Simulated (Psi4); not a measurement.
# BHLYP/def2-TZVP (density fitting) run of C3F6 (hexafluoropropylene), part 2 of 2

Psi4 1.11. Earlier steps stand in the parts before.

## 3. The doublet cation: energy and gradient at UBHLYP/def2-TZVP (density fitting)

The input, c3f6.xyz:

```xyz
9
C3F6
F      2.023520    -0.271130     0.593250
C      1.311770    -0.079850    -0.478440
F      2.048190    -0.035240    -1.552840
C     -0.006940     0.057990    -0.514960
F     -0.607110     0.248910    -1.687470
C     -0.955770     0.025720     0.641250
F     -1.850240    -0.954150     0.485310
F     -1.637730     1.171760     0.718770
F     -0.325700    -0.164010     1.795120
```

The input, run.py:

```python
import psi4

psi4.set_memory(2200000000)
psi4.set_num_threads(1)
psi4.set_output_file('output.dat', False)

with open('c3f6.xyz') as f:
    atoms = ''.join(f.readlines()[2:])
molecule = psi4.geometry('1 2\n' + atoms + 'symmetry c1\nno_reorient\nno_com')

psi4.set_options({
    'basis': 'def2-TZVP',
    'reference': 'uks',
    'puream': True,
    'e_convergence': 1e-09,
    'd_convergence': 1e-08,
    'scf_type': 'df',
    'dft_radial_points': 99,
    'dft_spherical_points': 590,
    'maxiter': 100,
})

result = psi4.gradient("bhhlyp")
print('gradient / Eh bohr^-1')
print(result.np.round(6))
```

Launch:

```sh
python run.py
```

output.dat:

```text
Psi4 1.11 release

gradient() will perform analytic gradient computation.

   => Loading Basis Set <=

    Name: DEF2-TZVP
    Role: ORBITAL
    Keyword: BASIS

         ---------------------------------------------------------
                                   SCF
                              UKS Reference
                        1 Threads,   2098 MiB Core
         ---------------------------------------------------------

  ==> Geometry <==

    Molecular point group: c1
    Full point group: C1

    Geometry (in Angstrom), charge = 1, multiplicity = 2:

       Center              X                  Y                   Z               Mass
    ------------   -----------------  -----------------  -----------------  -----------------
         F            2.023520000000    -0.271130000000     0.593250000000    18.998403162730
         C            1.311770000000    -0.079850000000    -0.478440000000    12.000000000000
         F            2.048190000000    -0.035240000000    -1.552840000000    18.998403162730
         C           -0.006940000000     0.057990000000    -0.514960000000    12.000000000000
         F           -0.607110000000     0.248910000000    -1.687470000000    18.998403162730
         C           -0.955770000000     0.025720000000     0.641250000000    12.000000000000
         F           -1.850240000000    -0.954150000000     0.485310000000    18.998403162730
         F           -1.637730000000     1.171760000000     0.718770000000    18.998403162730
         F           -0.325700000000    -0.164010000000     1.795120000000    18.998403162730

  Running in c1 symmetry.

  Rotational constants: A =      0.08580  B =      0.04203  C =      0.03307 [cm^-1]
  Rotational constants: A =   2572.21938  B =   1259.96850  C =    991.28186 [MHz]
  Nuclear repulsion =  512.614789638362709

  Charge       = 1
  Multiplicity = 2
  Electrons    = 71
  Nalpha       = 36
  Nbeta        = 35

  ==> Algorithm <==

  SCF Algorithm Type is DF.
  DIIS enabled.
  MOM disabled.
  Fractional occupation disabled.
  Guess Type is SAD.
  Energy threshold   = 1.00e-09
  Density threshold  = 1.00e-08
  Integral threshold = 1.00e-12

  ==> Primary Basis <==

  Basis Set: DEF2-TZVP
    Blend: DEF2-TZVP
    Number of shells: 99
    Number of basis functions: 279
    Number of Cartesian functions: 324
    Spherical Harmonics?: true
    Max angular momentum: 3

  ==> DFT Potential <==

   => LibXC <=

    Version 7.1.2

   => Composite Functional: BHANDHLYP <=

    BHandHLYP Hyb-GGA Exchange-Correlation Functional

    Defined through Gaussian implementation.

    Deriv               =              1
    GGA                 =           TRUE
    Meta                =          FALSE

    Exchange Hybrid     =           TRUE
    MP2 Hybrid          =          FALSE

   => Exchange Functionals <=

    0.5000         Becke 88

   => Exact (HF) Exchange <=

    0.5000               HF

   => Correlation Functionals <=

    1.0000   Lee, Yang & Parr

   => LibXC Density Thresholds  <==

    XC_HYB_GGA_XC_BHANDHLYP:  1.00E-15

   => Molecular Quadrature <=

    Radial Scheme          =       TREUTLER
    Pruning Scheme         =           NONE
    Nuclear Scheme         =       TREUTLER

    Blocking Scheme        =         OCTREE
    BS radius alpha        =              1
    Pruning alpha          =              1
    Radial Points          =             99
    Spherical Points       =            590
    Total Points           =         498616
    Total Blocks           =           3583
    Max Points             =            256
    Max Functions          =            242
    Weights Tolerance      =       1.00E-15

   => Loading Basis Set <=

    Name: (DEF2-TZVP AUX)
    Role: JKFIT
    Keyword: DF_BASIS_SCF

  ==> Integral Setup <==

  DFHelper Memory: AOs need 0.371 GiB; user supplied 0.371 GiB.
  SCF_SUBTYPE=INCORE selected. In-core MEM_DF algorithm will be used.
  Using in-core AOs.

  ==> MemDFJK: Density-Fitted J/K Matrices <==

    J tasked:                   Yes
    K tasked:                   Yes
    wK tasked:                   No
    Memory [MiB]:               380
    Algorithm:                 Core
    Schwarz Cutoff:           1E-12
    Mask sparsity (%):      11.7933
    Fitting Condition:        1E-10

   => Auxiliary Basis Set <=

  Basis Set: (DEF2-TZVP AUX)
    Blend: DEF2-UNIVERSAL-JKFIT
    Number of shells: 225
    Number of basis functions: 687
    Number of Cartesian functions: 825
    Spherical Harmonics?: true
    Max angular momentum: 4

  Cached 33.4% of DFT collocation blocks in 0.814 [GiB].

  Minimum eigenvalue in the overlap matrix is 9.8925742814E-05.
  Reciprocal condition number of the overlap matrix is 1.3381541660E-05.
    Using symmetric orthogonalization.

  ==> Pre-Iterations <==

  SCF Guess: Superposition of Atomic Densities via on-the-fly atomic UHF (no occupation information).

   -------------------------
    Irrep   Nso     Nmo
   -------------------------
     A        279     279
   -------------------------
    Total     279     279
   -------------------------

  ==> Iterations <==

                           Total Energy        Delta E     RMS |[F,P]|

   @DF-UKS iter SAD:  -713.01111721285815   -7.13011e+02   0.00000e+00
   @DF-UKS iter   1:  -712.83392987229320    1.77187e-01   2.17934e-03 DIIS/ADIIS
   @DF-UKS iter   2:  -712.81496104705855    1.89688e-02   2.48154e-03 DIIS/ADIIS
   @DF-UKS iter   3:  -712.95185996223631   -1.36899e-01   2.61307e-04 DIIS/ADIIS
   @DF-UKS iter   4:  -712.95343058531762   -1.57062e-03   1.24028e-04 DIIS/ADIIS
   @DF-UKS iter   5:  -712.95385806101569   -4.27476e-04   3.83613e-05 DIIS
   @DF-UKS iter   6:  -712.95390539200764   -4.73310e-05   1.20408e-05 DIIS
   @DF-UKS iter   7:  -712.95391404408451   -8.65208e-06   5.11706e-06 DIIS
   @DF-UKS iter   8:  -712.95391622371858   -2.17963e-06   2.44376e-06 DIIS
   @DF-UKS iter   9:  -712.95391662995939   -4.06241e-07   1.29776e-06 DIIS
   @DF-UKS iter  10:  -712.95391674169457   -1.11735e-07   3.17794e-07 DIIS
   @DF-UKS iter  11:  -712.95391674965117   -7.95660e-09   1.43483e-07 DIIS
   @DF-UKS iter  12:  -712.95391675059682   -9.45647e-10   8.89948e-08 DIIS
   @DF-UKS iter  13:  -712.95391675093470   -3.37877e-10   2.18188e-08 DIIS
   @DF-UKS iter  14:  -712.95391675098188   -4.71800e-11   7.43073e-09 DIIS
  Energy and wave function converged.

  ==> Post-Iterations <==

   Electrons on quadrature grid:
      Nalpha   =   36.0000000453 ; deviation = 4.532e-08
      Nbeta    =   35.0000000150 ; deviation = 1.501e-08
      Ntotal   =   71.0000000603 ; deviation = 6.033e-08

   @Spin Contamination Metric:   3.352722457E-03
   @S^2 Expected:                7.500000000E-01
   @S^2 Observed:                7.533527225E-01
   @S   Expected:                5.000000000E-01
   @S   Observed:                5.000000000E-01

    Orbital Energies [Eh]
    ---------------------

    Alpha Occupied:

       1A    -25.676524     2A    -25.672489     3A    -25.661678
       4A    -25.570643     5A    -25.563618     6A    -25.563596
       7A    -11.149113     8A    -11.105529     9A    -11.066803
      10A     -1.783016    11A     -1.729598    12A     -1.716654
      13A     -1.706252    14A     -1.618752    15A     -1.610888
      16A     -1.292109    17A     -1.117758    18A     -1.045976
      19A     -1.000771    20A     -0.985990    21A     -0.967128
      22A     -0.942112    23A     -0.918350    24A     -0.913617
      25A     -0.890134    26A     -0.865871    27A     -0.862517
      28A     -0.841976    29A     -0.833444    30A     -0.788926
      31A     -0.788133    32A     -0.749604    33A     -0.749128
      34A     -0.735718    35A     -0.727752    36A     -0.679441

    Alpha Virtual:

      37A     -0.284353    38A     -0.196534    39A     -0.143547
      40A     -0.071178    41A     -0.029989    42A     -0.026296
      43A     -0.006342    44A      0.018289    45A      0.034518
      46A      0.039740    47A      0.068957    48A      0.092072
      49A      0.092449    50A      0.105122    51A      0.118915
      52A      0.120607    53A      0.160528    54A      0.170525
      55A      0.207162    56A      0.223482    57A      0.277421
      58A      0.301395    59A      0.309571    60A      0.325983
      61A      0.375265    62A      0.375842    63A      0.391297
      64A      0.397283    65A      0.425511    66A      0.427022
      67A      0.459272    68A      0.463721    69A      0.537091
      70A      0.546592    71A      0.564485    72A      0.568294
      73A      0.599056    74A      0.602217    75A      0.634349
      76A      0.637066    77A      0.678362    78A      0.692394
      79A      0.709834    80A      0.726277    81A      0.726369
      82A      0.748727    83A      0.776310    84A      0.795528
[... 57 lines of this table left out ...]
     256A      8.720570   257A      8.746325   258A      8.773601
     259A      8.800686   260A      8.837393   261A      8.851241
     262A      8.872944   263A      8.880536   264A      8.934342
     265A      8.950419   266A      8.980124   267A      8.989948
     268A      9.046393   269A      9.079328   270A      9.131598
     271A     22.547660   272A     22.984722   273A     23.272435
     274A     57.342900   275A     57.538456   276A     57.547571
     277A     57.620879   278A     57.642301   279A     57.709264

    Beta Occupied:

       1A    -25.672838     2A    -25.668931     3A    -25.655847
       4A    -25.570587     5A    -25.563010     6A    -25.562990
       7A    -11.144147     8A    -11.106202     9A    -11.057798
      10A     -1.774546    11A     -1.719438    12A     -1.710575
      13A     -1.700075    14A     -1.618036    15A     -1.609229
      16A     -1.254830    17A     -1.110858    18A     -1.040975
      19A     -0.996170    20A     -0.983172    21A     -0.939689
      22A     -0.927585    23A     -0.912985    24A     -0.910058
      25A     -0.861051    26A     -0.846053    27A     -0.837508
      28A     -0.830118    29A     -0.829638    30A     -0.787169
      31A     -0.784640    32A     -0.749202    33A     -0.745719
      34A     -0.729613    35A     -0.726596

    Beta Virtual:

      36A     -0.450735    37A     -0.214872    38A     -0.188178
      39A     -0.136179    40A     -0.058456    41A     -0.027266
      42A     -0.014461    43A     -0.002551    44A      0.026498
      45A      0.039253    46A      0.045641    47A      0.073343
      48A      0.094543    49A      0.094799    50A      0.105777
      51A      0.120192    52A      0.126797    53A      0.160997
      54A      0.172628    55A      0.209444    56A      0.228843
      57A      0.286717    58A      0.301900    59A      0.318874
      60A      0.327627    61A      0.376220    62A      0.381501
      63A      0.391888    64A      0.405067    65A      0.429454
      66A      0.431520    67A      0.459404    68A      0.475484
      69A      0.543367    70A      0.547746    71A      0.566215
      72A      0.570211    73A      0.603379    74A      0.605586
      75A      0.635064    76A      0.638938    77A      0.681282
      78A      0.699547    79A      0.710864    80A      0.728079
      81A      0.733620    82A      0.756166    83A      0.776801
[... 57 lines of this table left out ...]
     255A      8.684250   256A      8.726988   257A      8.747913
     258A      8.777674   259A      8.801751   260A      8.839398
     261A      8.854410   262A      8.875784   263A      8.881773
     264A      8.935006   265A      8.952275   266A      8.981230
     267A      8.990984   268A      9.048112   269A      9.080105
     270A      9.132433   271A     22.554092   272A     22.984648
     273A     23.277115   274A     57.345844   275A     57.538889
     276A     57.549631   277A     57.622050   278A     57.643129
     279A     57.712148

    Final Occupation by Irrep:
              A
    DOCC [    35 ]
    SOCC [     1 ]
    NA   [    36 ]
    NB   [    35 ]

  @DF-UKS Final Energy:  -712.95391675098188

   => Energetics <=

    Nuclear Repulsion Energy =            512.6147896383627085
    One-Electron Energy =               -1991.0412253862664329
    Two-Electron Energy =                 806.1463162082684448
    DFT Exchange-Correlation Energy =     -40.6737972113465744
    Empirical Dispersion Energy =           0.0000000000000000
    VV10 Nonlocal Energy =                  0.0000000000000000
    Total Energy =                       -712.9539167509818753

  UHF NO Occupations:
  HONO-2 :   34  A 1.9995473
  HONO-1 :   35  A 1.9994951
  HONO-0 :   36  A 1.0000000
  LUNO+0 :   37  A 0.0005049
  LUNO+1 :   38  A 0.0004527
  LUNO+2 :   39  A 0.0002972
  LUNO+3 :   40  A 0.0001649

Computation Completed

Properties will be evaluated at   0.000000,   0.000000,   0.000000 [a0]

Properties computed using the SCF density matrix

 Multipole Moments:

 ------------------------------------------------------------------------------------
     Multipole            Electronic (a.u.)      Nuclear  (a.u.)        Total (a.u.)
 ------------------------------------------------------------------------------------

 L = 1.  Multiply by 2.5417464519 to convert [e a0] to [Debye]
 Dipole X            :          3.2720352           -1.9790535            1.2929817
 Dipole Y            :         -0.0155214           -0.0218830           -0.0374044
 Dipole Z            :         -2.8387708            1.9962311           -0.8425397
 Magnitude           :                                                    1.5437208

 ------------------------------------------------------------------------------------

	total time  =        115 seconds =       1.92 minutes

         ------------------------------------------------------------
                                   SCF GRAD
         ------------------------------------------------------------

  ==> Geometry <==

    Molecular point group: c1
    Full point group: C1

    Geometry (in Angstrom), charge = 1, multiplicity = 2:

       Center              X                  Y                   Z               Mass
    ------------   -----------------  -----------------  -----------------  -----------------
         F            2.023520000000    -0.271130000000     0.593250000000    18.998403162730
         C            1.311770000000    -0.079850000000    -0.478440000000    12.000000000000
         F            2.048190000000    -0.035240000000    -1.552840000000    18.998403162730
         C           -0.006940000000     0.057990000000    -0.514960000000    12.000000000000
         F           -0.607110000000     0.248910000000    -1.687470000000    18.998403162730
         C           -0.955770000000     0.025720000000     0.641250000000    12.000000000000
         F           -1.850240000000    -0.954150000000     0.485310000000    18.998403162730
         F           -1.637730000000     1.171760000000     0.718770000000    18.998403162730
         F           -0.325700000000    -0.164010000000     1.795120000000    18.998403162730

  Nuclear repulsion =  512.614789638362709

  ==> Basis Set <==

  Basis Set: DEF2-TZVP
    Blend: DEF2-TZVP
    Number of shells: 99
    Number of basis functions: 279
    Number of Cartesian functions: 324
    Spherical Harmonics?: true
    Max angular momentum: 3

  ==> DFJKGrad: Density-Fitted SCF Gradients <==

    Gradient:                    1
    J tasked:                  Yes
    K tasked:                  Yes
    wK tasked:                  No
    Integrals threads:           1
    Memory [MiB]:             1573
    Schwarz Cutoff:          1E-12
    Fitting Condition:       1E-10

   => Auxiliary Basis Set <=

  Basis Set: (DEF2-TZVP AUX)
    Blend: DEF2-UNIVERSAL-JKFIT
    Number of shells: 225
    Number of basis functions: 687
    Number of Cartesian functions: 825
    Spherical Harmonics?: true
    Max angular momentum: 4

  ==> DFT Potential <==

   => LibXC <=

    Version 7.1.2

   => Composite Functional: BHANDHLYP <=

    BHandHLYP Hyb-GGA Exchange-Correlation Functional

    Defined through Gaussian implementation.

    Deriv               =              1
    GGA                 =           TRUE
    Meta                =          FALSE

    Exchange Hybrid     =           TRUE
    MP2 Hybrid          =          FALSE

   => Exchange Functionals <=

    0.5000         Becke 88

   => Exact (HF) Exchange <=

    0.5000               HF

   => Correlation Functionals <=

    1.0000   Lee, Yang & Parr

   => LibXC Density Thresholds  <==

    XC_HYB_GGA_XC_BHANDHLYP:  1.00E-15

   => Molecular Quadrature <=

    Radial Scheme          =       TREUTLER
    Pruning Scheme         =           NONE
    Nuclear Scheme         =       TREUTLER

    Blocking Scheme        =         OCTREE
    BS radius alpha        =              1
    Pruning alpha          =              1
    Radial Points          =             99
    Spherical Points       =            590
    Total Points           =         498616
    Total Blocks           =           3583
    Max Points             =            256
    Max Functions          =            242
    Weights Tolerance      =       1.00E-15

  -Total Gradient:
     Atom            X                  Y                   Z
    ------   -----------------  -----------------  -----------------
       1        0.044347766266    -0.009761499313     0.047354072715
       2       -0.166336767317     0.016153312355     0.006527272096
       3        0.042219849729     0.000903101358    -0.046710295543
       4        0.110943279101    -0.018141081744     0.062284279586
       5       -0.038296131789     0.010120723260    -0.056245756473
       6        0.057270735977     0.000652814382    -0.058245096707
       7       -0.027335321375    -0.016325113210     0.007900676601
       8       -0.023770552080     0.019278110092     0.011793618350
       9        0.000944231077    -0.002880064536     0.025350761537

	total time  =         19 seconds =       0.32 minutes
```

The script printed:

```text
gradient / Eh bohr^-1
[[ 0.044348 -0.009761  0.047354]
 [-0.166337  0.016153  0.006527]
 [ 0.04222   0.000903 -0.04671 ]
 [ 0.110943 -0.018141  0.062284]
 [-0.038296  0.010121 -0.056246]
 [ 0.057271  0.000653 -0.058245]
 [-0.027335 -0.016325  0.007901]
 [-0.023771  0.019278  0.011794]
 [ 0.000944 -0.00288   0.025351]]
```

Run time: 2.3 min. Hardware: 1 thread of AMD EPYC 7R43 (Zen 3), shared host; peak memory 1.5 GiB.

## 4. What came out

The summary covers parts 1 to 2.

At BHLYP/def2-TZVP (density fitting):

```
                                          quantity          value
                        singlet C3F6: total energy  -713.35733 Eh
                       singlet C3F6: dipole moment         1.12 D
                         singlet C3F6: HOMO energy       -9.70 eV
                         singlet C3F6: LUMO energy        0.65 eV
                       singlet C3F6: HOMO–LUMO gap       10.35 eV
                      doublet cation: total energy  -712.95392 Eh
doublet cation: HOMO energy (highest over α and β)      -18.49 eV
 doublet cation: LUMO energy (lowest over α and β)      -12.27 eV
                              doublet cation: ⟨S²⟩          0.753
          doublet cation: largest force on an atom     8.600 eV/Å
vertical ionisation energy (to the doublet cation)      10.978 eV
```

What this shows: Removing an electron at fixed nuclei costs 10.98 eV (1059 kJ/mol). −ε(HOMO) before ionisation, 9.70 eV, is 1.28 eV below this ionisation energy. Mulliken charges (singlet C3F6) run from -0.20 on F5 to +0.58 on C6.
